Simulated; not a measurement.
# Mg2CdSe4 (element-swapped structure): how the settings move a single-point run

Question: which choices in the input matter for Mg2CdSe4 (element-swapped structure)?

Method: reference: DFT PBE, plane waves, PAW, scalar-relativistic, no spin polarisation.

### Step 1. The starting structure

It takes space group I-4 (No. 82, tetragonal). The conventional cell has a = 5.767 Å, b = 5.767 Å, c = 10.717 Å, α = 90.00°, β = 90.00°, γ = 90.00°. Around Se (site symmetry 1) lie 2 Mg at 2.37 to 2.39 Å and 1 Cd at 2.63 Å. Around Mg (site symmetry -4) lie 4 Se at 2.39 Å. Mg (site symmetry -4) is surrounded by 4 Se at 2.37 Å. Cd (site symmetry -4) is surrounded by 4 Se at 2.63 Å.

As a file:

```cif
data_structure
_symmetry_space_group_name_H-M 'I-4'
_symmetry_Int_Tables_number 82
_cell_length_a 5.7667
_cell_length_b 5.7667
_cell_length_c 10.7166
_cell_angle_alpha 90.000
_cell_angle_beta 90.000
_cell_angle_gamma 90.000
_cell_volume 356.38
loop_
_atom_site_label
_atom_site_type_symbol
_atom_site_symmetry_multiplicity
_atom_site_Wyckoff_symbol
_atom_site_fract_x
_atom_site_fract_y
_atom_site_fract_z
_atom_site_occupancy
Se1 Se 8 g 0.23000 0.77000 0.36500 1
Mg1 Mg 2 d 0.50000 0.00000 0.25000 1
Mg2 Mg 2 b 0.50000 0.50000 0.00000 1
Cd1 Cd 2 a 0.00000 0.00000 0.00000 1
```

### Step 2. Baseline

Contents of input.yaml:

```yaml
crystal:
  lattice:
    - [0.0, 5.76672, 0.0]
    - [5.76672, 0.0, 0.0]
    - [2.88336, 2.88336, -5.358323]
  atoms:
    - { symbol: Se, position: [0.405, 0.405, 0.73] }
    - { symbol: Se, position: [0.595, 0.135, 0.27] }
    - { symbol: Se, position: [0.865, 0.865, 0.73] }
    - { symbol: Se, position: [0.135, 0.595, 0.27] }
    - { symbol: Mg, position: [0.75, 0.25, 0.5] }
    - { symbol: Mg, position: [0.5, 0.5, 0.0] }
    - { symbol: Cd, position: [0.0, 0.0, 0.0] }
  symmetry: { tolerance: 0.0003 }
kpoints:
  mp_grid: { grid: [4, 4, 4], shift: [0, 0, 0] }
magnetization:
  spin_polarized: false
scf:
  occupations: { method: fermi_dirac }
hamiltonian:
  pseudopotentials: { kind: paw }
  xc: pbe
basis:
  ecutwfc: 420
output:
  forces: true
  stress: true
  eigenvalues: true
```

On the command line:

```
dft run input.yaml --threads 1 --pin off --max-ram 2560MiB --backend cpu --events-out ev --progress --plain --runs-dir out
```

What it wrote, shortened:

```text
Warning: RAYON_NUM_THREADS=1 ignored (pool sized by the plan → 1); use --threads N
[...]
Pseudopotentials: kind: paw
Pseudopotential: Se, paw, valence charge 16, recommended cutoff 420 eV (normal), Se.paw
Pseudopotential: Mg, paw, valence charge 10, recommended cutoff 420 eV (normal), Mg.paw
Pseudopotential: Cd, paw, valence charge 20, recommended cutoff 420 eV (normal), Cd.paw
Functional definition: PBE
[...]
Crystal: 7 atoms, lattice volume = 178.191 Å³
Basis set: ecut = 420 eV, 3529 PW (Γ), exchange–correlation on 80×80×96 points (8 copies of the dense FFT grid, shifted against one another)
Bands: 63, of which v1, the nominal top of the filled ones, is band 52 counted from 1 (51 counted from 0)
Symmetry: 4 space group operations
Space group: I-4 (ITA 82), of the structure as read, at distance tolerance 1.7e-3 Å
k-points: 14 of 64 (time reversal used)
[...]
SCF iter   1: F=—  HF=-33981.240973 eV  |F-HF|=—  |Δ(HF+E_count)|=         —  Δρ=1.42e-3  dr2=3.71e-3  ethr=1.77e-3  ⟨swp⟩=5.5  Hψ=3048  notcnv=0  defer=47
[...]
SCF iter   6: F=-33981.241576 eV  HF=-33981.241576 eV  |F-HF|=4.94e-9  |Δ(HF+E_count)|=   1.49e-8  Δρ=4.50e-6  dr2=2.93e-8  ethr=9.62e-11  ⟨swp⟩=10.3  Hψ=4244  notcnv=0
[...]
SCF converged after 6 iterations
Free energy (F): -33981.241576 eV
[...]
E sigma→0 (E₀):  -33981.128610 eV
Entropy (-TS):   -0.225931 eV (-32.276 meV/atom)
Fermi energy:    5.820653 eV
[...]
--- Forces (eV/Å), atoms counted from 1 ---
  atom   1  Se     0.03640089    -1.70481369     0.28492189
  atom   2  Se    -1.70481369    -0.03640089    -0.28492189
  atom   3  Se    -0.03640089     1.70481369     0.28492189
  atom   4  Se     1.70481369     0.03640089    -0.28492189
  atom   5  Mg    -0.00000000     0.00000000     0.00000000
  atom   6  Mg    -0.00000000     0.00000000     0.00000000
  atom   7  Cd    -0.00000000    -0.00000000     0.00000000
[...]
--- Stress (GPa, compression-positive) ---
        8.932124       0.000000      -0.000000
       -0.000000       8.932124       0.000000
       -0.000000       0.000000       8.800056
  P = ⅓ Tr σ = 8.8881 GPa (88.881 kbar)
--- Band table (eV; the first three rows and the last of 14) ---
[...]
```

Run time: 8.6 s. Hardware: 1 thread of an Arm CPU, shared host; peak memory 0.44 GiB.

### Step 3. Changed: scf.algorithm density_mixing, eigensolver.kind davidson, xc rpbe, basis.precision f64

input.yaml, as its differences from that of step 2:

```diff
@@ -20,7 +20,10 @@
   occupations: { method: fermi_dirac }
+  algorithm: density_mixing
+  eigensolver: { kind: davidson }
 hamiltonian:
   pseudopotentials: { kind: paw }
-  xc: pbe
+  xc: rpbe
 basis:
   ecutwfc: 420
+  precision: f64
 output:
```

On the command line:

```
dft run input.yaml --threads 1 --pin off --max-ram 2560MiB --backend cpu --events-out ev --progress --plain --runs-dir out
```

What it wrote:

```text
Warning: RAYON_NUM_THREADS=1 ignored (pool sized by the plan → 1); use --threads N
Engine: dft, aarch64-unknown-linux-gnu
[... 4 set-up lines as earlier in the session ...]
Functional definition: RPBE
  parameter kappa = 0.804
  parameter beta = 0.06672455060314922
  exchange = rpbe_x(kappa = kappa, mu = beta*pi^2/3)
  correlation = pbe_c(beta = beta)
Crystal: 7 atoms, lattice volume = 178.191 Å³
Basis set: ecut = 420 eV, 3529 PW (Γ), exchange–correlation on 80×80×96 points (8 copies of the dense FFT grid, shifted against one another)
Bands: 63, of which v1, the nominal top of the filled ones, is band 52 counted from 1 (51 counted from 0)
[... 2 set-up lines as earlier in the session ...]
k-points: 14 of 64 (time reversal used)
Non-local potential: Se, projectors of the file, l = 0: 2, l = 1: 2, l = 2: 3, l = 3: 1
Non-local potential: Mg, projectors of the file, l = 0: 3, l = 1: 2, l = 2: 1
Non-local potential: Cd, projectors of the file, l = 0: 3, l = 1: 2, l = 2: 2, l = 3: 1
PAW form: soft (Blöchl's): semilocal exchange-correlation on the pseudo side does not see the compensation charge
PAW frozen core: Se, regenerated for the run's functional, and the local potential with it (the file was generated under x = pbe(κ = 0.804, μ = 0.2195149727645171), c = pbe(β = 0.06672455060314922))
PAW frozen core: Mg, regenerated for the run's functional, and the local potential with it (the file was generated under x = pbe(κ = 0.804, μ = 0.2195149727645171), c = pbe(β = 0.06672455060314922))
PAW frozen core: Cd, regenerated for the run's functional, and the local potential with it (the file was generated under x = pbe(κ = 0.804, μ = 0.2195149727645171), c = pbe(β = 0.06672455060314922))
PAW one-centre angular grid: Se, 590 points (default); XC on 64 Gauss nodes
PAW one-centre angular grid: Mg, 110 points (default); XC on 64 Gauss nodes
PAW one-centre angular grid: Cd, 590 points (default); XC on 64 Gauss nodes
Initial density: superposition of atomic densities (neutral atoms: chi_scale 0, normalization atom), corrected by the library's trained network
Initial wavefunctions: pseudopotential atomic-orbital guess
Functional: x = rpbe, c = pbe(β = 0.06672455060314922)
SCF iter   1: F=—  HF=-34019.133653 eV  |F-HF|=—  |Δ(HF+E_count)|=         —  Δρ=2.95e-3  dr2=1.29e-2  ethr=1.77e-3  ⟨swp⟩=14.1  Hψ=3887  notcnv=2
preconditioner: auto → LDOS  [metal: Δε(μ)=0.034 eV  Ē_g=11.063 eV  σ=0.100 eV  W_gap=0.08  n_scr=44 (ndim 8)  ℏωp=17.6 eV  f_vac=0.103  D(μ)=7.25/eV (n_scr^D=60)  β→1.0]
SCF iter   2: F=—  HF=-34019.131668 eV  |F-HF|=—  |Δ(HF+E_count)|=   1.98e-3  Δρ=1.63e-3  dr2=2.78e-3  ethr=1.24e-5  ⟨swp⟩=4.4  Hψ=2330  notcnv=0  defer=2
SCF iter   3: F=—  HF=-34019.130804 eV  |F-HF|=—  |Δ(HF+E_count)|=   8.65e-4  Δρ=4.66e-4  dr2=4.00e-4  ethr=2.67e-6  ⟨swp⟩=4.1  Hψ=2442  notcnv=0  defer=1
SCF iter   4: F=—  HF=-34019.130790 eV  |F-HF|=—  |Δ(HF+E_count)|=   1.32e-5  Δρ=1.50e-4  dr2=4.24e-5  ethr=3.85e-7  ⟨swp⟩=3.1  Hψ=1979  notcnv=0
iter 5 solved again at ethr=2.39e-9 eV; its pass at ethr=4.08e-8 eV (dr2=2.49e-6 eV) is discarded
SCF iter   5: F=—  HF=-34019.130815 eV  |F-HF|=—  |Δ(HF+E_count)|=   2.49e-5  Δρ=3.99e-5  dr2=2.41e-6  ethr=2.39e-9  ⟨swp⟩=4.0  Hψ=4210  notcnv=0
SCF iter   6: F=—  HF=-34019.130817 eV  |F-HF|=—  |Δ(HF+E_count)|=   2.16e-6  Δρ=8.84e-6  dr2=1.24e-7  ethr=2.32e-9  ⟨swp⟩=3.0  Hψ=1932  notcnv=0
SCF iter   7: F=-34019.130817 eV  HF=-34019.130817 eV  |F-HF|=6.72e-9  |Δ(HF+E_count)|=   1.51e-7  Δρ=2.35e-6  dr2=7.88e-9  ethr=1.20e-10  ⟨swp⟩=4.0  Hψ=2060  notcnv=0
SCF 1 converged in 7 iterations: F = -34019.130817 eV  dr2 = 7.88e-9
  Residual-converged pass: ⟨swp⟩=3.0  Hψ=1858  notcnv=0  max |occ|·‖R‖ = 6.3e-6 eV (tolerance 6.7e-6 eV)  dr2=7.82e-9  dr2_onsite=4.06e-9  max |Δocc| = 3.4e-12
SCF converged after 7 iterations
Free energy (F): -34019.130817 eV
Harris-Foulkes:  -34019.130817 eV  (|F-HF|=6.72e-9)
Internal energy: -34018.902647 eV  (E = F + TS)
E sigma→0 (E₀):  -34019.016732 eV
Entropy (-TS):   -0.228171 eV (-32.596 meV/atom)
Fermi energy:    5.931918 eV
--- Per-component energies (eV) ---
  E_band       = -2793.588641
  E_kinetic    = 1139.355848
  E_local      = -17665.106971  (includes V_loc(G=0)·N_el)
  E_nonlocal   = -2168.942911
  E_hartree    = 8147.409204
  E_xc         = -656.521946
  E_vxc        = -693.486531  (∫ρ·V_xc dr)
  E_paw        = -12343.311658  (= ΣΔE_a)
  E_vpaw       = 299.774313  (= ΣTr[D̂ρ^β])
  E_aug_tail   = -0.002330  (compensation charges beyond the density's cutoff)
  E_ewald      = -10470.520223
  E_core_change = -1.261660  (= ΣΔE_core)
  E_smearing   = -0.228171  (= −TS)
  E_closure    = -0.000000  (closes the sum)
  Σ components = -34019.130817   (vs F -34019.130817, Δ=0.00e0)
--- Forces (eV/Å), atoms counted from 1 ---
  atom   1  Se     0.07805775    -1.74010097     0.32034570
  atom   2  Se    -1.74010097    -0.07805775    -0.32034570
  atom   3  Se    -0.07805775     1.74010097     0.32034570
  atom   4  Se     1.74010097     0.07805775    -0.32034570
  atom   5  Mg    -0.00000000    -0.00000000     0.00000000
  atom   6  Mg    -0.00000000     0.00000000     0.00000000
  atom   7  Cd    -0.00000000    -0.00000000     0.00000000
  max |Σ_I F_I| component: 1.28e-16 eV/Å
--- Stress (GPa, compression-positive) ---
       10.933433      -0.000000      -0.000000
        0.000000      10.933433       0.000000
       -0.000000       0.000000      10.719022
  P = ⅓ Tr σ = 10.8620 GPa (108.620 kbar)
--- Band table (eV; the first three rows and the last of 14) ---
  k-point 0: bands = ["-95.4691", "-68.2041", "-68.1878", "-56.5406", "-56.5330", "-56.5330", "-40.2367", "-40.2365", "-40.2365", "-40.2362", "-40.2293", "-40.2291", "-40.2289", "-40.2289", "-40.2049", "-40.2047", "-40.2047", "-40.2046", "-40.1822", "-40.1819", "-40.1819", "-40.1813", "-40.1738", "-40.1738", "-40.1737", "-40.1734", "-34.7785", "-34.7749", "-34.7749", "-34.7607", "-34.7585", "-34.7585", "-6.4145", "-5.4510", "-5.4510", "-5.3758", "-1.4166", "-1.4087", "-1.3967", "-1.3827", "-1.3827", "2.5641", "2.6516", "3.4177", "3.9787", "3.9936", "3.9936", "4.3683", "4.8490", "4.8490", "6.1859", "6.2057", "6.2057", "8.9107", "9.8877", "11.2473", "12.3090", "12.3090", "13.8381", "13.8381", "14.0533", "14.0632", "14.7180"]
  k-point 1: bands = ["-95.4691", "-68.2041", "-68.1878", "-56.5406", "-56.5330", "-56.5330", "-40.2366", "-40.2365", "-40.2365", "-40.2363", "-40.2293", "-40.2291", "-40.2289", "-40.2289", "-40.2048", "-40.2047", "-40.2047", "-40.2046", "-40.1821", "-40.1819", "-40.1819", "-40.1815", "-40.1738", "-40.1738", "-40.1736", "-40.1735", "-34.7785", "-34.7749", "-34.7749", "-34.7608", "-34.7585", "-34.7585", "-6.2792", "-5.5405", "-5.4547", "-5.4547", "-1.4710", "-1.4061", "-1.4000", "-1.4000", "-1.3834", "2.1685", "2.8144", "3.6505", "4.1101", "4.2135", "4.2135", "4.9106", "5.0400", "5.0400", "5.4544", "5.9087", "5.9087", "9.5231", "10.3635", "11.0031", "11.0031", "11.7470", "12.7030", "13.0264", "13.5206", "14.3118", "14.3118"]
  k-point 2: bands = ["-95.4691", "-68.2041", "-68.1878", "-56.5406", "-56.5330", "-56.5330", "-40.2365", "-40.2365", "-40.2365", "-40.2364", "-40.2293", "-40.2291", "-40.2289", "-40.2289", "-40.2048", "-40.2047", "-40.2047", "-40.2047", "-40.1819", "-40.1819", "-40.1818", "-40.1817", "-40.1738", "-40.1738", "-40.1736", "-40.1735", "-34.7784", "-34.7749", "-34.7749", "-34.7608", "-34.7585", "-34.7585", "-5.9886", "-5.8605", "-5.4583", "-5.4583", "-1.5000", "-1.4170", "-1.4170", "-1.4081", "-1.3890", "1.9297", "2.9966", "3.7177", "4.4381", "4.5298", "4.5298", "4.8927", "5.2633", "5.2633", "5.2954", "5.5254", "5.5254", "9.7401", "10.1115", "10.1115", "11.0559", "12.1943", "12.4061", "12.5191", "12.8406", "14.6334", "15.0086"]
  k-point 13: bands = ["-95.4691", "-68.2041", "-68.1878", "-56.5406", "-56.5330", "-56.5330", "-40.2366", "-40.2366", "-40.2364", "-40.2364", "-40.2292", "-40.2291", "-40.2290", "-40.2289", "-40.2048", "-40.2047", "-40.2047", "-40.2047", "-40.1821", "-40.1820", "-40.1817", "-40.1816", "-40.1738", "-40.1737", "-40.1736", "-40.1736", "-34.7785", "-34.7750", "-34.7749", "-34.7607", "-34.7586", "-34.7585", "-5.8198", "-5.7278", "-5.6228", "-5.5738", "-1.4282", "-1.4201", "-1.4077", "-1.3896", "-1.3796", "2.0370", "2.4744", "2.5958", "3.2959", "4.9273", "5.0897", "5.1561", "5.3264", "5.4856", "5.6694", "5.7417", "5.9594", "9.6885", "11.6003", "12.0510", "12.2769", "12.8573", "13.0706", "13.2047", "13.3671", "13.4042", "13.6693"]
```

Wall time 20 s (1 thread of an Arm CPU, shared host); peak memory 0.44 GiB.

A change of functional puts the total energy on another scale; the pressure goes from 8.9 to 10.9 GPa and the largest force goes from 1.73 to 1.77 eV/Å. At this fixed cell a higher pressure means that this functional prefers a larger volume than the reference. Cost: 7 SCF cycles against 6, 20 s against 8.6 s.

(Part 1 of 2 ends here.)
